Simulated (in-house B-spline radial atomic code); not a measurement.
**Cm⁺: excited configurations**

How much energy does it take to promote electrons of Cm⁺ to other shells? Each configuration is solved by itself and compared with the reference.

Method: scalar-relativistic (spin-free one-electron X2C) OLYP, spin-polarised, spherical fractional occupations, Fermi nucleus, basis-set limit. Code: in-house B-spline radial atomic code version 1.

**1. The atom as given**

```
element       : curium (Z = 96)
charge        : +1
electrons     : 95
configuration : [Rn] 5f7 7s2
Hamiltonian   : scalar-relativistic (X2C)
nucleus       : Fermi, rms radius 5.815 fm
```

The outer shells:

[Rn] 5f7 7s2
```
[Rn] core
5f [↑ ][↑ ][↑ ][↑ ][↑ ][↑ ][↑ ]
7s [↑↓]
```

Where spins are not typed, each open shell is filled with up spins first.

Input settings:

```ini
Z = 96
electrons = 95.0
configuration = [Rn] 5f7 7s2
hamiltonian = x2c
method = optx,lyp
spin_polarised = True
nucleus = fermi
rms_radius = 5.815319278795736
mass_number = 247
atomic_mass = 247.070352678
speed_of_light = 137.035999084
```

The reference is known from an earlier run: -31246.590075 hartree in all. Up to eight levels, counted from the top:

| orbital | occupation | energy (eV) | <r> (bohr) |
| --- | --- | --- | --- |
| 5d down | 5 | -125.87 | 0.8032 |
| 6s up | 1 | -65.107 | 1.339 |
| 6s down | 1 | -60.929 | 1.357 |
| 6p up | 3 | -35.180 | 1.642 |
| 6p down | 3 | -32.196 | 1.684 |
| 5f up | 7 | -16.287 | 1.196 |
| 7s up | 1 | -10.214 | 3.483 |
| 7s down | 1 | -9.861 | 3.581 |

**2. 1s2 2s2 2p6 3s2 3p6 3d10 4s2 4p6 4d10 4f14 5s2 5p6 5d10 5f3,3 6s2 6p6 7s2 7f0,1**

In configurations, two counts after a shell (as in p1,2) give the electrons with spin up and with spin down.

Settings: those of step 1 with these lines changed.

```diff
@@ -2,3 +2,3 @@
 electrons = 95.0
-configuration = [Rn] 5f7 7s2
+configuration = 1s2 2s2 2p6 3s2 3p6 3d10 4s2 4p6 4d10 4f14 5s2 5p6 5d10 5f3,3 6s2 6p6 7s2 7f0,1
 hamiltonian = x2c
```

Results of the run (chosen fields of its result record, rounded):

```text
{
  "status": "converged",
  "iterations": 16,
  "energy [hartree]": {"total": -31245.6236297, "kinetic": 39208.7039023, "nuclear": -81472.1543148, "coulomb": 11554.041367, "xc": -536.214584161},
  "orbitals [hartree, bohr; first row names the columns]": [
    ["name", "occ", "eps", "<r>"],
    ["1s up", 1.0, -4707.6021, 0.011837],
    ["1s down", 1.0, -4707.6021, 0.011837],
    ["2s up", 1.0, -895.57552, 0.052637],
    ["2s down", 1.0, -895.57552, 0.052637],
    ["2p up", 3.0, -740.04244, 0.049728],
    ["2p down", 3.0, -740.04244, 0.049728],
    ["3s up", 1.0, -230.03415, 0.13794],
    ["3s down", 1.0, -230.03417, 0.13794],
    ["3p up", 3.0, -187.07276, 0.14252],
    ["3p down", 3.0, -187.07279, 0.14252],
    ["3d up", 5.0, -149.20066, 0.13102],
    ["3d down", 5.0, -149.20068, 0.13102],
    ["4s up", 1.0, -60.753698, 0.2987],
    ["4s down", 1.0, -60.753715, 0.2987],
    ["4p up", 3.0, -46.635853, 0.32196],
    ["4p down", 3.0, -46.635868, 0.32196],
    ["4d up", 5.0, -32.394969, 0.33496],
    ["4d down", 5.0, -32.394986, 0.33496],
    ["4f up", 7.0, -18.06104, 0.32738],
    ["4f down", 7.0, -18.061066, 0.32738],
    ["5s up", 1.0, -14.431991, 0.61354],
    ["5s down", 1.0, -14.432072, 0.61354],
    ["5p up", 3.0, -9.9295142, 0.68859],
    ["5p down", 3.0, -9.9296108, 0.68859],
    ["5d up", 5.0, -5.1859247, 0.80219],
    ["5d down", 5.0, -5.1860246, 0.80218],
    ["5f up", 3.0, -0.95107746, 1.1554],
    ["5f down", 3.0, -0.95113408, 1.1556],
    ["6s up", 1.0, -2.7248715, 1.327],
    ["6s down", 1.0, -2.7248396, 1.327],
    ["6p up", 3.0, -1.5999865, 1.6111],
    ["6p down", 3.0, -1.5999366, 1.6114],
    ["7s up", 1.0, -0.56579255, 3.1785],
    ["7s down", 1.0, -0.5688497, 3.1694],
    ["7f down", 1.0, -0.07134928, 13.395]
  ],
  "sum_r [bohr^k]": {"-1": 898.3841, "1": 65.70828, "2": 271.4279},
  "energy_minus_base [hartree]": 0.966445596
}
```

Run time: 0.42 s. Hardware: 1 thread, shared host.

energy_minus_base is the energy less that of the reference run.

**3. 1s2 2s2 2p6 3s2 3p6 3d10 4s2 4p6 4d10 4f14 5s2 5p6 5d5,4 5f1,6 6s2 6p6 7s2 8d0,1**

Input settings:

```ini
Z = 96
electrons = 95.0
configuration = 1s2 2s2 2p6 3s2 3p6 3d10 4s2 4p6 4d10 4f14 5s2 5p6 5d5,4 5f1,6 6s2 6p6 7s2 8d0,1
hamiltonian = x2c
method = optx,lyp
spin_polarised = True
nucleus = fermi
rms_radius = 5.815319278795736
mass_number = 247
atomic_mass = 247.070352678
speed_of_light = 137.035999084
```

Results of the run:

```text
{
  "status": "converged",
  "iterations": 14,
  "energy [hartree]": {"total": -31241.4919688, "kinetic": 39204.5143339, "nuclear": -81452.9852578, "coulomb": 11543.0274363, "xc": -536.048481155},
  "orbitals [hartree, bohr; first row names the columns]": [
    ["name", "occ", "eps", "<r>"],
    ["1s up", 1.0, -4707.8058, 0.011837],
    ["1s down", 1.0, -4707.8056, 0.011837],
    ["2s up", 1.0, -895.77509, 0.052636],
    ["2s down", 1.0, -895.76689, 0.052636],
    ["2p up", 3.0, -740.24316, 0.049727],
    ["2p down", 3.0, -740.2361, 0.049727],
    ["3s up", 1.0, -230.17493, 0.13793],
    ["3s down", 1.0, -230.19594, 0.13794],
    ["3p up", 3.0, -187.21271, 0.14251],
    ["3p down", 3.0, -187.23447, 0.14251],
    ["3d up", 5.0, -149.34887, 0.131],
    ["3d down", 5.0, -149.36272, 0.13101],
    ["4s up", 1.0, -60.889673, 0.29868],
    ["4s down", 1.0, -60.898564, 0.29867],
    ["4p up", 3.0, -46.771557, 0.32193],
    ["4p down", 3.0, -46.778812, 0.32192],
    ["4d up", 5.0, -32.52979, 0.33488],
    ["4d down", 5.0, -32.53733, 0.33489],
    ["4f up", 7.0, -18.188203, 0.32725],
    ["4f down", 7.0, -18.204039, 0.32727],
    ["5s up", 1.0, -14.512086, 0.61218],
    ["5s down", 1.0, -14.558104, 0.61326],
    ["5p up", 3.0, -9.9875299, 0.68625],
    ["5p down", 3.0, -10.05129, 0.68802],
    ["5d up", 5.0, -5.2147414, 0.79756],
    ["5d down", 4.0, -5.2999871, 0.80029],
    ["5f up", 1.0, -0.93797723, 1.1448],
    ["5f down", 6.0, -1.0360031, 1.1317],
    ["6s up", 1.0, -2.6910172, 1.3266],
    ["6s down", 1.0, -2.7912265, 1.3169],
    ["6p up", 3.0, -1.5698169, 1.616],
    ["6p down", 3.0, -1.643406, 1.5927],
    ["7s up", 1.0, -0.55910052, 3.1908],
    ["7s down", 1.0, -0.56895781, 3.1408],
    ["8d down", 1.0, -0.089604068, 12.284]
  ],
  "sum_r [bohr^k]": {"-1": 898.1854, "1": 64.68482, "2": 236.271},
  "energy_minus_base [hartree]": 5.09810647
}
```

It took 0.39 s on 1 thread, shared host.

**4. 1s2 2s2 2p6 3s2 3p6 3d10 4s2 4p6 4d10 4f14 5s2 5p6 5d10 5f5,2 6s2 6p6 7s2**

Input settings:

```ini
Z = 96
electrons = 95.0
configuration = 1s2 2s2 2p6 3s2 3p6 3d10 4s2 4p6 4d10 4f14 5s2 5p6 5d10 5f5,2 6s2 6p6 7s2
hamiltonian = x2c
method = optx,lyp
spin_polarised = True
nucleus = fermi
rms_radius = 5.815319278795736
mass_number = 247
atomic_mass = 247.070352678
speed_of_light = 137.035999084
```

Results of the run:

```text
{
  "status": "converged",
  "iterations": 11,
  "energy [hartree]": {"total": -31246.364461, "kinetic": 39208.6960987, "nuclear": -81515.6117672, "coulomb": 11597.4129623, "xc": -536.861754793},
  "orbitals [hartree, bohr; first row names the columns]": [
    ["name", "occ", "eps", "<r>"],
    ["1s up", 1.0, -4707.1433, 0.011837],
    ["1s down", 1.0, -4707.1433, 0.011837],
    ["2s up", 1.0, -895.1035, 0.052636],
    ["2s down", 1.0, -895.1029, 0.052636],
    ["2p up", 3.0, -739.57111, 0.049728],
    ["2p down", 3.0, -739.57056, 0.049728],
    ["3s up", 1.0, -229.55635, 0.13794],
    ["3s down", 1.0, -229.5423, 0.13794],
    ["3p up", 3.0, -186.59533, 0.14252],
    ["3p down", 3.0, -186.58069, 0.14251],
    ["3d up", 5.0, -148.72205, 0.13102],
    ["3d down", 5.0, -148.71035, 0.13101],
    ["4s up", 1.0, -60.276834, 0.2987],
    ["4s down", 1.0, -60.267365, 0.29871],
    ["4p up", 3.0, -46.159023, 0.32197],
    ["4p down", 3.0, -46.150693, 0.32197],
    ["4d up", 5.0, -31.918704, 0.33498],
    ["4d down", 5.0, -31.909462, 0.33496],
    ["4f up", 7.0, -17.58577, 0.32745],
    ["4f down", 7.0, -17.571676, 0.32739],
    ["5s up", 1.0, -13.978733, 0.61418],
    ["5s down", 1.0, -13.934471, 0.61346],
    ["5p up", 3.0, -9.4868362, 0.68981],
    ["5p down", 3.0, -9.4307634, 0.68877],
    ["5d up", 5.0, -4.7594167, 0.80536],
    ["5d down", 5.0, -4.6912988, 0.80407],
    ["5f up", 5.0, -0.5706671, 1.2023],
    ["5f down", 2.0, -0.50276765, 1.2237],
    ["6s up", 1.0, -2.3646553, 1.3413],
    ["6s down", 1.0, -2.2988689, 1.3488],
    ["6p up", 3.0, -1.2717663, 1.6485],
    ["6p down", 3.0, -1.224648, 1.6664],
    ["7s up", 1.0, -0.37277725, 3.5008],
    ["7s down", 1.0, -0.36734549, 3.5417]
  ],
  "sum_r [bohr^k]": {"-1": 898.8351, "1": 54.87809, "2": 78.68351},
  "energy_minus_base [hartree]": 0.225614275
}
```

It took 0.32 s on 1 thread, shared host.

**5. Configuration 1s2 2s2 2p6 3s2 3p6 3d10 4s2 4p6 4d10 4f14 5s2 5p6 5d10 5f6,1 6s2 6p6 7s2**

Settings: those of step 4 with these lines changed.

```diff
@@ -2,3 +2,3 @@
 electrons = 95.0
-configuration = 1s2 2s2 2p6 3s2 3p6 3d10 4s2 4p6 4d10 4f14 5s2 5p6 5d10 5f5,2 6s2 6p6 7s2
+configuration = 1s2 2s2 2p6 3s2 3p6 3d10 4s2 4p6 4d10 4f14 5s2 5p6 5d10 5f6,1 6s2 6p6 7s2
 hamiltonian = x2c
```

Results of the run:

```text
{
  "status": "converged",
  "iterations": 11,
  "energy [hartree]": {"total": -31246.4548742, "kinetic": 39208.7751805, "nuclear": -81516.3218365, "coulomb": 11598.0601132, "xc": -536.968331498},
  "orbitals [hartree, bohr; first row names the columns]": [
    ["name", "occ", "eps", "<r>"],
    ["1s up", 1.0, -4707.1357, 0.011837],
    ["1s down", 1.0, -4707.1357, 0.011837],
    ["2s up", 1.0, -895.09569, 0.052636],
    ["2s down", 1.0, -895.09469, 0.052636],
    ["2p up", 3.0, -739.56331, 0.049728],
    ["2p down", 3.0, -739.56239, 0.049728],
    ["3s up", 1.0, -229.55273, 0.13794],
    ["3s down", 1.0, -229.52939, 0.13794],
    ["3p up", 3.0, -186.59192, 0.14252],
    ["3p down", 3.0, -186.56759, 0.14251],
    ["3d up", 5.0, -148.71765, 0.13102],
    ["3d down", 5.0, -148.69822, 0.13101],
    ["4s up", 1.0, -60.272083, 0.29869],
    ["4s down", 1.0, -60.256357, 0.29871],
    ["4p up", 3.0, -46.153966, 0.32198],
    ["4p down", 3.0, -46.140135, 0.32197],
    ["4d up", 5.0, -31.913971, 0.33499],
    ["4d down", 5.0, -31.898631, 0.33495],
    ["4f up", 7.0, -17.58256, 0.32747],
    ["4f down", 7.0, -17.559163, 0.32738],
    ["5s up", 1.0, -13.985676, 0.61441],
    ["5s down", 1.0, -13.9123, 0.6132],
    ["5p up", 3.0, -9.4974837, 0.69014],
    ["5p down", 3.0, -9.4044506, 0.68839],
    ["5d up", 5.0, -4.7738512, 0.80581],
    ["5d down", 5.0, -4.6606619, 0.80363],
    ["5f up", 6.0, -0.58652991, 1.1985],
    ["5f down", 1.0, -0.47365864, 1.235],
    ["6s up", 1.0, -2.3803609, 1.3398],
    ["6s down", 1.0, -2.270741, 1.3523],
    ["6p up", 3.0, -1.2834401, 1.6445],
    ["6p down", 3.0, -1.2050154, 1.6746],
    ["7s up", 1.0, -0.374182, 3.4909],
    ["7s down", 1.0, -0.36504166, 3.5598]
  ],
  "sum_r [bohr^k]": {"-1": 898.8425, "1": 54.86777, "2": 78.67819},
  "energy_minus_base [hartree]": 0.135201022
}
```

Run time: 0.32 s. Hardware: 1 thread, shared host.

**6. All configurations in order**

| net move | configuration | 2|M_S|+1 | energy above the reference (eV) | largest <r> (bohr) |
| --- | --- | --- | --- | --- |
| same shells, spins typed | 1s2 2s2 2p6 3s2 3p6 3d10 4s2 4p6 4d10 4f14 5s2 5p6 5d10 5f6,1 6s2 6p6 7s2 | 6 | 3.679 | 3.56 |
| same shells, spins typed | 1s2 2s2 2p6 3s2 3p6 3d10 4s2 4p6 4d10 4f14 5s2 5p6 5d10 5f5,2 6s2 6p6 7s2 | 4 | 6.139 | 3.54 |
| 5f → 7f, spins typed | 1s2 2s2 2p6 3s2 3p6 3d10 4s2 4p6 4d10 4f14 5s2 5p6 5d10 5f3,3 6s2 6p6 7s2 7f0,1 | 2 | 26.298 | 13.4 |
| 5d → 8d, spins typed | 1s2 2s2 2p6 3s2 3p6 3d10 4s2 4p6 4d10 4f14 5s2 5p6 5d5,4 5f1,6 6s2 6p6 7s2 8d0,1 | 6 | 138.73 | 12.3 |

At the bottom stands same shells, spins typed (3.679 eV), at the top 5d → 8d, spins typed (138.73 eV). 2 of them lie more than 60 % above minus the reference's highest level (9.861 eV), in the range where a state can decay by emitting an electron. The reference has 2|M_S|+1 = 8; 4 of the configurations differ from it in spin. These are spherical averages at the typed spins, not spectroscopic levels.
